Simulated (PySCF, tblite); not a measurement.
**C₅H₁₃B₂ClO: geometry, infrared bands and NMR shifts**

Aim: predict the infrared bands and NMR shifts of C₅H₁₃B₂ClO (`CB(C)OB(Cl)C(C)C`).

Computed with tblite 0.8.0 and PySCF 2.14.0, with density-fitted response routines of our own, on a single molecule in the gas phase. Atoms count from 0, in the outputs and in this text.

### Step 1. The starting structure

22 atoms, charge 0, multiplicity 1; geometry from: force field or distance geometry start.

Bonds of the start (Å): C0–B1 1.59, B1–C2 1.58, B1–O3 1.46, O3–B4 1.46, B4–Cl5 1.85, B4–C6 1.58, C6–C7 1.49, C6–C8 1.50, C0–H9 1.13, C0–H10 1.13, C0–H11 1.09, C2–H12 1.11, C2–H13 1.12, C2–H14 1.11, C6–H15 1.13, C7–H16 1.10, C7–H17 1.11, C7–H18 1.12, C8–H19 1.12, C8–H20 1.11, C8–H21 1.10.

### Step 2. Optimising the geometry with GFN2-xTB

The job: settings as JSON, then the geometry in Å.

```
{"job": {"kind": "relax", "xc": "GFN2-xTB", "basis": "xTB"}, "charge": 0, "multiplicity": 1}
C     -2.798000    -0.823000     0.996900
B     -1.836500     0.097100     0.121000
C     -2.588900     1.207500    -0.713700
O     -0.497200     0.489000     0.559900
B      0.474900    -0.596200     0.513200
Cl     0.163900    -1.982700     1.705500
C      1.936900    -0.460900    -0.062000
C      2.018900    -0.289500    -1.544600
C      2.754100     0.629400     0.563600
H     -3.196500    -0.275600     1.898100
H     -3.678700    -1.128100     0.360600
H     -2.353000    -1.746100     1.355700
H     -3.388800     0.761900    -1.336200
H     -3.000600     1.991500    -0.034100
H     -1.831800     1.707800    -1.350900
H      2.466600    -1.425900     0.178100
H      1.145400    -0.667000    -2.097000
H      2.275500     0.758400    -1.802500
H      2.901200    -0.883500    -1.881400
H      3.255100     1.212400    -0.247500
H      3.567600     0.160100     1.158800
H      2.199400     1.282800     1.256800
```

Started as:

```
> OMP_NUM_THREADS=1 python probes_run.py task.json out
```

One launch serves the whole session: the jobs run in the order shown.

Output:

```text
step      E/eV     max force
  0    -774.66652    4.312
  1    -775.37753    2.738
  2    -775.73085    2.264
  3    -775.86712    0.885
  4    -775.93196    0.436
  5    -775.95353    0.415
  6    -776.01398    0.577
  7    -776.04409    0.502
  8    -776.07233    0.346
  9    -776.09244    0.359
 10    -776.11575    0.366
 11    -776.13297    0.314
 12    -776.14551    0.239
 13    -776.15646    0.196
 14    -776.16568    0.218
 15    -776.17231    0.210
 16    -776.17716    0.167
 17    -776.18168    0.151
 18    -776.18705    0.209
 19    -776.19362    0.231
 20    -776.20192    0.222
 21    -776.21333    0.256
 22    -776.22935    0.282
 23    -776.24873    0.332
 24    -776.26759    0.351
 25    -776.28211    0.282
 26    -776.29171    0.232
 27    -776.30047    0.233
 28    -776.30928    0.205
 29    -776.31653    0.314
 30    -776.32079    0.271
 31    -776.32906    0.212
 32    -776.33788    0.241
 33    -776.35023    0.262
 34    -776.36691    0.270
 35    -776.37868    0.228
 36    -776.38987    0.220
 37    -776.39724    0.172
 38    -776.40683    0.216
 39    -776.41649    0.207
 40    -776.42600    0.241
 41    -776.43111    0.223
 42    -776.43916    0.162
 43    -776.44374    0.147
 44    -776.44785    0.152
 45    -776.45154    0.177
 46    -776.45577    0.119
 47    -776.46028    0.164
 48    -776.46487    0.190
 49    -776.47001    0.184
 50    -776.47510    0.158
 51    -776.47942    0.132
 52    -776.48367    0.139
 53    -776.48754    0.144
 54    -776.49081    0.126
 55    -776.49376    0.139
 56    -776.49640    0.164
 57    -776.49986    0.146
 58    -776.50416    0.183
 59    -776.50835    0.152
 60    -776.51142    0.131
 61    -776.51548    0.154
 62    -776.51923    0.138
 63    -776.52337    0.191
 64    -776.52840    0.187
 65    -776.53513    0.210
 66    -776.54232    0.223
 67    -776.54474    0.393
 68    -776.55019    0.164
 69    -776.55270    0.126
 70    -776.55799    0.149
 71    -776.56204    0.180
 72    -776.56728    0.141
 73    -776.57111    0.141
 74    -776.57490    0.131
 75    -776.57968    0.143
 76    -776.58637    0.164
 77    -776.59277    0.174
 78    -776.58952    0.555
 79    -776.59951    0.261
 80    -776.60580    0.164
 81    -776.61145    0.143
 82    -776.63107    0.195
 83    -776.63778    0.220
 84    -776.64605    0.204
 85    -776.65219    0.175
 86    -776.65577    0.254
 87    -776.65949    0.164
 88    -776.66293    0.151
 89    -776.66692    0.139
 90    -776.67486    0.166
 91    -776.68033    0.164
 92    -776.68595    0.194
 93    -776.69075    0.222
 94    -776.69620    0.186
 95    -776.70143    0.187
 96    -776.70788    0.205
 97    -776.71272    0.150
 98    -776.71636    0.107
 99    -776.71981    0.117
100    -776.72286    0.126
101    -776.72455    0.112
102    -776.72612    0.129
103    -776.72784    0.084
104    -776.72973    0.079
105    -776.73102    0.072
106    -776.73208    0.073
107    -776.73331    0.073
108    -776.73428    0.069
109    -776.73501    0.060
110    -776.73557    0.051
111    -776.73617    0.050
112    -776.73681    0.048
113    -776.73744    0.052
114    -776.73801    0.054
115    -776.73847    0.055
116    -776.73893    0.052
117    -776.73945    0.047
118    -776.73999    0.044
119    -776.74044    0.033
120    -776.74077    0.044
121    -776.74101    0.033
122    -776.74125    0.034
123    -776.74151    0.029
124    -776.74178    0.040
125    -776.74207    0.043
126    -776.74239    0.038
127    -776.74278    0.043
128    -776.74320    0.039
129    -776.74365    0.050
130    -776.74409    0.042
131    -776.74443    0.040
132    -776.74462    0.029
133    -776.74477    0.022
134    -776.74493    0.024
135    -776.74508    0.025
136    -776.74521    0.020
137    -776.74530    0.020
138    -776.74538    0.017
139    -776.74547    0.024
140    -776.74559    0.025
141    -776.74571    0.027
142    -776.74586    0.031
143    -776.74603    0.030
144    -776.74622    0.031
145    -776.74641    0.031
146    -776.74655    0.023
147    -776.74667    0.023
148    -776.74677    0.018
149    -776.74689    0.023
150    -776.74701    0.022
151    -776.74713    0.023
152    -776.74723    0.025
153    -776.74734    0.019
154    -776.74742    0.016
155    -776.74749    0.019
156    -776.74755    0.020
157    -776.74764    0.021
158    -776.74777    0.025
159    -776.74794    0.032
160    -776.74817    0.039
161    -776.74845    0.041
162    -776.74877    0.038
163    -776.74909    0.032
164    -776.74937    0.030
165    -776.74957    0.027
166    -776.74971    0.026
167    -776.74980    0.019
168    -776.74989    0.018
169    -776.74996    0.021
170    -776.75002    0.019
171    -776.75007    0.016
172    -776.75011    0.012
173    -776.75015    0.013
174    -776.75019    0.013
175    -776.75023    0.014
176    -776.75029    0.016
177    -776.75035    0.018
178    -776.75043    0.023
179    -776.75051    0.023
180    -776.75060    0.018
181    -776.75066    0.014
182    -776.75072    0.015
183    -776.75079    0.017
184    -776.75090    0.027
185    -776.75105    0.033
186    -776.75130    0.047
187    -776.75148    0.073
188    -776.75201    0.044
189    -776.75281    0.051
190    -776.75338    0.060
191    -776.75390    0.054
192    -776.75426    0.082
193    -776.75475    0.041
194    -776.75501    0.042
195    -776.75532    0.033
196    -776.75550    0.033
197    -776.75570    0.027
198    -776.75585    0.028
199    -776.75592    0.031
200    -776.75597    0.023
201    -776.75601    0.030
202    -776.75606    0.017
203    -776.75612    0.021
204    -776.75620    0.020
205    -776.75629    0.021
206    -776.75642    0.022
207    -776.75657    0.021
208    -776.75667    0.032
209    -776.75667    0.043
210    -776.75684    0.024
211    -776.75693    0.020
212    -776.75706    0.024
213    -776.75713    0.017
214    -776.75719    0.029
215    -776.75727    0.015
216    -776.75733    0.012
217    -776.75739    0.011
218    -776.75741    0.016
219    -776.75743    0.009
```

Hardware: 1 thread of Arm Neoverse N1, shared host.

The steps of the relaxation: (not every step is listed)

```csv
step,energy from step 0 (eV),largest force (eV/Å)
0,0.0000,4.3125
1,-0.7110,2.7376
2,-1.0643,2.2644
3,-1.2006,0.8846
4,-1.2654,0.4362
5,-1.2870,0.4153
6,-1.3475,0.5766
7,-1.3776,0.5018
8,-1.4058,0.3456
28,-1.6428,0.2048
48,-1.7984,0.1900
68,-1.8837,0.1640
88,-1.9964,0.1510
108,-2.0678,0.0694
128,-2.0767,0.0385
148,-2.0802,0.0182
168,-2.0834,0.0177
188,-2.0855,0.0439
208,-2.0901,0.0322
214,-2.0907,0.0293
215,-2.0907,0.0149
216,-2.0908,0.0117
217,-2.0909,0.0112
218,-2.0909,0.0163
219,-2.0909,0.0090
```

Distances of close pairs at the start and the end, largest changes first:

```csv
bond,before (Å),after (Å),change (Å)
O3–B4,1.458,1.296,-0.161
B1–O3,1.463,1.317,-0.146
B4–Cl5,1.855,1.764,-0.091
C0–H10,1.129,1.086,-0.042
C0–H9,1.127,1.089,-0.039
C6–C7,1.495,1.532,+0.038
C6–C8,1.499,1.535,+0.036
B4–C6,1.577,1.610,+0.033
```

The end geometry stands in the next job.

### Step 3. Harmonic vibrations with GFN2-xTB

The job: settings as JSON, then the geometry in Å.

```
{"job": {"kind": "ir", "xc": "GFN2-xTB", "basis": "xTB"}, "charge": 0, "multiplicity": 1}
C     -2.771027    -1.213449     0.294354
B     -1.822046     0.066930     0.268644
C     -2.339977     1.461321    -0.304056
O     -0.586002    -0.031119     0.712575
B      0.646442    -0.110504     1.106354
Cl     0.978259     0.163487     2.817413
C      1.871017    -0.454418     0.119294
C      1.412045    -0.552028    -1.339537
C      3.012929     0.563947     0.244492
H     -3.422281    -1.170030     1.165656
H     -3.418329    -1.262272    -0.576732
H     -2.212600    -2.143954     0.359345
H     -2.360242     1.426643    -1.392003
H     -3.353592     1.682875     0.017623
H     -1.700788     2.292497    -0.018103
H      2.280175    -1.430851     0.407223
H      0.625444    -1.295503    -1.447103
H      1.020820     0.405636    -1.675927
H      2.243664    -0.829793    -1.983702
H      3.846598     0.278630    -0.394037
H      3.365121     0.617699     1.271196
H      2.673958     1.553644    -0.054604
```

Output:

```text
mode    cm-1     km/mol
  1      20.2      0.22
  2      43.0      0.27
  3      57.1      0.17
  4      59.8      0.33
  5      67.7      0.88
  6      72.8      0.57
  7     149.5      1.89
  8     189.0      0.28
  9     206.5      0.14
 10     234.4      0.21
 11     268.9      1.12
 12     292.8      1.45
 13     339.3      0.68
 14     380.0      0.97
 15     394.3      4.96
 16     414.5      1.53
 17     487.3     13.70
 18     582.1     25.63
 19     705.7     71.55
 20     766.8      1.78
 21     837.6     91.63
 22     843.5     13.32
 23     898.5     23.02
 24     909.8    113.13
 25     946.1     10.02
 26     956.3     56.39
 27     993.9      1.19
 28    1047.6      8.45
 29    1115.2    149.14
 30    1136.1      3.18
 31    1173.8      2.36
 32    1220.0     33.45
 33    1274.3      3.70
 34    1297.2      1.43
 35    1379.0     37.35
 36    1384.6     29.43
 37    1404.9      3.56
 38    1419.3      1.68
 39    1487.0      2.63
 40    1487.5     11.98
 41    1491.5     36.44
 42    1492.5     10.48
 43    1496.9      3.30
 44    1500.1      0.75
 45    1506.4      5.92
 46    1508.7      4.56
 47    1559.9    803.97
 48    2913.2     33.42
 49    3018.6      3.80
 50    3020.6     12.17
 51    3021.1     40.94
 52    3025.3     71.08
 53    3027.7      5.50
 54    3033.1     66.02
 55    3037.6     20.28
 56    3041.0     30.42
 57    3044.4     22.67
 58    3047.6     26.31
 59    3048.1     22.94
 60    3050.9     38.49
```

The strongest bands and the atoms that carry them (share of the mass-weighted mode):

```csv
cm⁻¹,km/mol,atoms
706,71.5,"C0 23 %, C2 22 %, B4 20 %, O3 10 %"
838,91.6,B4 55 %
910,113.1,"B1 27 %, H9 15 %, H12 15 %, H10 10 %"
956,56.4,"H20 26 %, C8 15 %, C6 14 %, C7 12 %"
1115,149.1,B1 68 %
1560,804.0,"O3 53 %, B4 26 %, B1 17 %"
3025,71.1,"H18 67 %, H19 10 %"
3033,66.0,"H21 40 %, H16 28 %, H17 16 %"
```

### Step 4. NMR shieldings: PBE0/pcSseg-1

Same as in step 3 but for these lines:

```diff
@@ -1,2 +1,2 @@
-{"job": {"kind": "ir", "xc": "GFN2-xTB", "basis": "xTB"}, "charge": 0, "multiplicity": 1}
+{"job": {"kind": "nmr", "xc": "PBE0", "basis": "pcSseg-1"}, "charge": 0, "multiplicity": 1}
 C     -2.771027    -1.213449     0.294354
```

Level: GIAO PBE0/pcSseg-1 NMR shielding, non-relativistic, gas phase.

Output:

```text
coarse grid: 18376 points
cycle   1  E = -782.8565278394  dE =  8.940e-01  |g| = 7.616e-01  |ddm| = 3.919e+00
cycle   2  E = -782.7695235222  dE =  8.700e-02  |g| = 1.032e+00  |ddm| = 1.151e+00
cycle   3  E = -782.9778451404  dE = -2.083e-01  |g| = 1.536e-01  |ddm| = 6.800e-01
cycle   4  E = -782.9825271459  dE = -4.682e-03  |g| = 2.889e-02  |ddm| = 1.202e-01
cycle   5  E = -782.9826959940  dE = -1.688e-04  |g| = 8.677e-03  |ddm| = 2.660e-02
cycle   6  E = -782.9827142807  dE = -1.829e-05  |g| = 1.767e-03  |ddm| = 1.007e-02
cycle   7  E = -782.9827149077  dE = -6.270e-07  |g| = 3.279e-04  |ddm| = 1.491e-03
final grid: 171248 points
cycle   8  E = -783.0441445232  dE = -6.700e-05  |g| = 1.292e-02  |ddm| = 3.391e-02
cycle   9  E = -783.0441157126  dE =  2.881e-05  |g| = 1.794e-02  |ddm| = 1.971e-02
cycle  10  E = -783.0441802064  dE = -6.449e-05  |g| = 1.942e-03  |ddm| = 1.116e-02
cycle  11  E = -783.0441809556  dE = -7.492e-07  |g| = 3.451e-04  |ddm| = 1.558e-03
cycle  12  E = -783.0441809771  dE = -2.155e-08  |g| = 7.969e-05  |ddm| = 3.181e-04
cycle  13  E = -783.0441809784  dE = -1.274e-09  |g| = 2.977e-05  |ddm| = 9.922e-05
cycle  14  E = -783.0441809786  dE = -2.103e-10  |g| = 6.109e-06  |ddm| = 2.705e-05
converged SCF energy = -783.0441809786

GIAO shielding tensors (ppm)
atom      isotropic    diamagn.    paramagn.     s11        s22        s33       span
  0 C      178.297     253.958     -75.661    165.445    173.774    195.672     30.227
  1 B       51.483     192.008    -140.525     -9.420     62.250    101.618    111.038
  2 C      177.731     254.517     -76.785    164.393    173.184    195.617     31.224
  3 O       42.972     392.405    -349.432    -34.092     73.091     89.917    124.009
  4 B       63.732     196.211    -132.479     32.772     69.826     88.597     55.824
  5 Cl     801.106    1149.836    -348.730    578.876    886.435    938.007    359.131
  6 C      162.257     252.241     -89.984    147.835    164.273    174.663     26.828
  7 C      166.824     250.730     -83.906    154.550    161.316    184.605     30.055
  8 C      165.447     246.307     -80.860    147.478    163.854    185.009     37.532
  9 H       31.109      28.895       2.214     27.906     28.406     37.016      9.109
 10 H       31.011      30.271       0.740     27.426     29.376     36.230      8.803
 11 H       31.439      32.616      -1.177     27.101     30.590     36.627      9.526
 12 H       31.133      31.763      -0.631     28.082     28.937     36.379      8.297
 13 H       30.992      29.246       1.746     27.141     29.231     36.605      9.463
 14 H       31.446      32.933      -1.487     27.046     30.708     36.585      9.539
 15 H       30.430      32.422      -1.992     26.793     28.999     35.497      8.704
 16 H       30.558      33.739      -3.181     25.737     29.461     36.474     10.737
 17 H       31.023      34.071      -3.048     27.446     29.778     35.845      8.399
 18 H       30.705      31.446      -0.740     25.931     28.558     37.626     11.695
 19 H       30.585      28.801       1.784     26.195     28.122     37.437     11.243
 20 H       29.960      29.489       0.471     24.442     29.962     35.475     11.032
 21 H       30.968      30.567       0.400     27.519     29.091     36.294      8.775
```

It took 1.7 min on 1 thread of Arm Neoverse N1, shared host; peak memory 1.1 GiB.

The references, computed at this level on geometries of the same kind, shield at (ppm): 1H TMS 31.72, 13C TMS 186.9, 17O H2O 336.1, 11B BF3·OEt2 100.1, 35Cl HCl 950. Their shielding less the atom's gives the shift. The references are single molecules in the gas phase, so shifts against H2O, NH3, PH3, H3PO4 or CFCl3 are not on the usual liquid scales and can be off by tens of ppm. Atoms listed in one row are averaged.

```csv
atoms,environment,σ (ppm),δ (ppm),δ scaled to CDCl3
C6,sp3 CH bonded to B,162.3,24.7,22.2
"C7, C8",methyl carbon,166.1,20.8,18.4
"C0, C2",methyl carbon bonded to B,178.0,8.9,6.8
H15,hydrogen on an sp3 CH bonded to B,30.43,1.29,1.32
"H16, H17, H18, H19, H20, H21",hydrogen on a methyl carbon,30.63,1.08,1.13
"H9, H10, H11, H12, H13, H14",hydrogen on a methyl carbon bonded to B,31.19,0.53,0.60
B1,"boron bonded to 2 C, O",51.5,48.6,–
B4,"boron bonded to C, Cl, O",63.7,36.3,–
O3,oxygen bonded to 2 B,43.0,293.1,–
Cl5,chlorine bonded to B,801,149,–
```

The scaled column applies a straight-line fit of computed shieldings to shifts measured in CDCl3, with any fitted terms for Cl, Br or S neighbours (root-mean-square error 0.16 ppm for H, 1.9 ppm for C).

The run also stored atomic charges by several schemes (e):

```csv
atoms,Mulliken,IAO,Hirshfeld,ESP fit
"C0, C2",-0.52,-0.59,-0.20,-0.79
B1,0.48,0.44,0.26,0.74
O3,-0.34,-0.32,-0.16,-0.22
B4,0.59,0.34,0.23,0.07
Cl5,-0.26,-0.12,-0.10,-0.18
C6,-0.54,-0.25,-0.09,0.49
"C7, C8",-0.24,-0.41,-0.12,-0.52
```

Mayer bond orders: C0–B1 1.03, B1–C2 1.03, B1–O3 1.09, O3–B4 1.21, B4–Cl5 1.06, B4–C6 0.93, C6–C7 1.05, C6–C8 1.04.

Orbitals, density, ELF and potential are computed afterwards from the orbital file.

Frontier orbitals at PBE0/pcSseg-1, with the share of their density that lies nearest to each atom:

```csv
orbital,energy (eV),lies on
HOMO,-8.34,"Cl5 18 %; O3 13 %; C0, C2 about 12 % each"
LUMO,0.00,B4 45 %; O3 12 %; Cl5 10 %
```

ELF in a plane through or near 9 of the atoms.

Values, 10 rows by 14 columns:
```
0.00 0.00 0.00 0.00 0.00 0.00 0.00 0.00 0.00 0.00 0.00 0.00 0.00 0.00
0.00 0.00 0.00 0.00 0.00 0.00 0.00 0.00 0.02 0.03 0.00 0.00 0.00 0.00
0.00 0.00 0.00 0.04 0.36 0.01 0.00 0.07 0.99 0.93 0.27 0.25 0.00 0.00
0.00 0.00 0.01 0.69 1.00 0.45 0.00 0.01 0.86 0.72 0.99 0.99 0.01 0.00
0.00 0.01 0.49 0.58 0.56 0.11 0.12 0.54 0.28 0.95 0.40 0.14 0.00 0.00
0.00 0.01 0.78 0.76 0.86 0.26 0.44 0.79 0.72 0.34 0.43 0.06 0.00 0.00
0.00 0.00 0.01 0.02 0.94 0.82 0.14 0.21 0.05 0.71 0.21 0.30 0.02 0.00
0.00 0.00 0.00 0.04 0.96 0.74 0.01 0.00 0.72 1.00 0.61 0.07 0.00 0.00
0.00 0.00 0.00 0.00 0.00 0.00 0.00 0.00 0.05 0.74 0.09 0.00 0.00 0.00
0.00 0.00 0.00 0.00 0.00 0.00 0.00 0.00 0.00 0.00 0.00 0.00 0.00 0.00
```
The map spans 12.9 Å across and 9.8 Å up, centred on the molecule. Atoms in the plane (x, y in Å): C0 (2.8, -1.2), B1 (1.8, 0.1), C6 (-1.9, -0.5), C8 (-3.0, 0.5), H11 (2.3, -2.1), H13 (3.3, 1.7), H14 (1.7, 2.3), H15 (-2.2, -1.5), H21 (-2.7, 1.5).

log10 of the density (e/Å³) in the same plane.

Values, 10 rows by 14 columns:
```
-4.0 -4.0 -4.0 -4.0 -4.0 -4.0 -4.0 -4.0 -4.0 -4.0 -4.0 -4.0 -4.0 -4.0
-4.0 -4.0 -4.0 -4.0 -4.0 -4.0 -4.0 -3.7 -2.7 -2.6 -3.0 -3.7 -4.0 -4.0
-4.0 -4.0 -3.6 -2.5 -2.1 -2.8 -3.6 -2.5 -0.9 -0.7 -1.4 -2.2 -3.5 -4.0
-4.0 -3.5 -2.3 -1.0 -0.2 -1.5 -2.7 -2.1 -0.5  0.1  0.1 -1.1 -2.9 -4.0
-4.0 -2.7 -1.3  0.0  0.2 -0.9 -1.2 -0.7 -0.5  0.1 -0.7 -1.8 -3.1 -4.0
-4.0 -2.7 -1.3 -0.3  0.1  0.5 -0.4  0.2  0.0  0.2 -0.5 -1.6 -2.7 -4.0
-4.0 -3.6 -2.6 -1.7 -0.3  0.0 -1.1 -1.2 -1.1  0.0  0.4 -0.9 -2.4 -4.0
-4.0 -4.0 -4.0 -2.4 -1.3 -1.3 -2.3 -2.8 -1.4  0.0 -0.7 -1.8 -2.8 -4.0
-4.0 -4.0 -4.0 -3.8 -3.1 -3.1 -3.8 -3.9 -2.6 -1.8 -2.2 -3.0 -4.0 -4.0
-4.0 -4.0 -4.0 -4.0 -4.0 -4.0 -4.0 -4.0 -4.0 -3.8 -3.9 -4.0 -4.0 -4.0
```
The map spans 12.9 Å across and 9.8 Å up, centred on the molecule. Atoms in the plane (x, y in Å): C0 (2.8, -1.2), B1 (1.8, 0.1), C6 (-1.9, -0.5), C8 (-3.0, 0.5), H11 (2.3, -2.1), H13 (3.3, 1.7), H14 (1.7, 2.3), H15 (-2.2, -1.5), H21 (-2.7, 1.5).

On the surface of density 0.002 e/bohr³ the electrostatic potential runs from -0.63 V near Cl5 to 1.03 V near B1.

### Step 5. Results

```
                                                               quantity                  value
                              strongest single infrared mode (GFN2-xTB)  1560 cm⁻¹, 804 km/mol
                                           zero-point energy (GFN2-xTB)         112.7 kcal/mol
13C shifts against TMS (PBE0/pcSseg-1, means over atoms taken as alike)    24.7, 20.8, 8.9 ppm
 1H shifts against TMS (PBE0/pcSseg-1, means over atoms taken as alike)   1.29, 1.08, 0.53 ppm
                            11B shifts against BF3·OEt2 (PBE0/pcSseg-1)         48.6, 36.3 ppm
                                 17O shifts against H2O (PBE0/pcSseg-1)              293.1 ppm
                                35Cl shifts against HCl (PBE0/pcSseg-1)                149 ppm
                                  surface potential, least and greatest     -0.63 V and 1.03 V
```

**Reading.** Relaxing lowered the energy by 2.091 eV in 219 steps; the close pair that moved most is O3–B4, from 1.458 to 1.296 Å. All 60 modes are real, so the xTB geometry is a minimum. The strongest single mode, at 1560 cm⁻¹, moves mainly O3. GFN2-xTB is a fitted tight-binding method: band positions and strengths are rough. Its intensities can rank the bands wrongly. At PBE0/pcSseg-1: The largest span, 359 ppm, is at Cl5, where the paramagnetic term is -349 ppm.
